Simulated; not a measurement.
# Si3Ge: the cost of one run

Program: an electronic-structure code. Level of theory: DFT PBE, scalar-relativistic, plane waves, PAW. These are calculated values, not measurements.

The COD entry's cell or inner coordinates are ideal or old and differ from later refinements, so a difference from it is no clean test against experiment.

## (1) The system as given

Symmetry: P6_3/mmc, No. 194, hexagonal system. Conventional cell: a = 4.570 Å, b = 4.570 Å, c = 7.985 Å, α = 90.00°, β = 90.00°, γ = 120.00°. Si (site symmetry -6m2) has 3 Ge at 2.64 Å as nearest neighbours. Si (site symmetry 3m) is surrounded by 4 Ge at 2.66 to 2.96 Å and 1 Si at 2.66 Å. Around Ge (site symmetry -6m2) lie 11 Si at 2.64 to 2.96 Å.

Coordinates:

```xyz
8
Lattice="4.5704 0.0000 0.0000 -2.2852 3.9581 0.0000 0.0000 0.0000 7.9846" Properties=species:S:1:pos:R:3 pbc="T T T"
Si    0.0000    0.0000    1.9962
Si    0.0000    0.0000    5.9885
Si    0.0000    2.6387    4.6574
Si    2.2852    1.3194    0.6651
Si    0.0000    2.6387    7.3195
Si    2.2852    1.3194    3.3272
Ge    0.0000    2.6387    1.9962
Ge    2.2852    1.3194    5.9885
```

(A quick probe on a coarse mesh, which set the mesh and smearing, is not shown.)

## (3) The relaxation

input.yaml

```yaml
crystal:
  lattice:
    - [4.5704055953, 0.0, 0.0]
    - [-2.2852027977, 3.9580873512, 0.0]
    - [0.0, 0.0, 7.984611428]
  atoms:
    - { symbol: Si, position: [0.0, 0.0, 0.25] }
    - { symbol: Si, position: [0.0, 0.0, 0.75] }
    - { symbol: Si, position: [0.3333333333, 0.6666666667, 0.5833] }
    - { symbol: Si, position: [0.6666666667, 0.3333333333, 0.0833] }
    - { symbol: Si, position: [0.3333333333, 0.6666666667, 0.9167] }
    - { symbol: Si, position: [0.6666666667, 0.3333333333, 0.4167] }
    - { symbol: Ge, position: [0.3333333333, 0.6666666667, 0.25] }
    - { symbol: Ge, position: [0.6666666667, 0.3333333333, 0.75] }
basis:
  ecutwfc: 420
kpoints:
  mp_grid: { grid: [12, 12, 6] }
hamiltonian:
  xc: pbe
scf:
  occupations: { method: gaussian, width: 0.1 }
output:
  forces: true
  stress: true
  eigenvalues: true
relax:
  adjacent_minimum: "off"
  f_tol: 0.01
  max_steps: 80
  cell: { stress_tol: 0.05 }
```

The run is started by

```
> dft run input.yaml --threads 1 --pin off --max-ram 2560MiB --backend cpu --events-out ev --progress --plain --runs-dir out
```

Q: Estimate wall time and peak memory on 1 thread of Intel Xeon Platinum 8488C (Sapphire Rapids), shared host.

About 2.9 min, with a peak of 0.62 GiB.
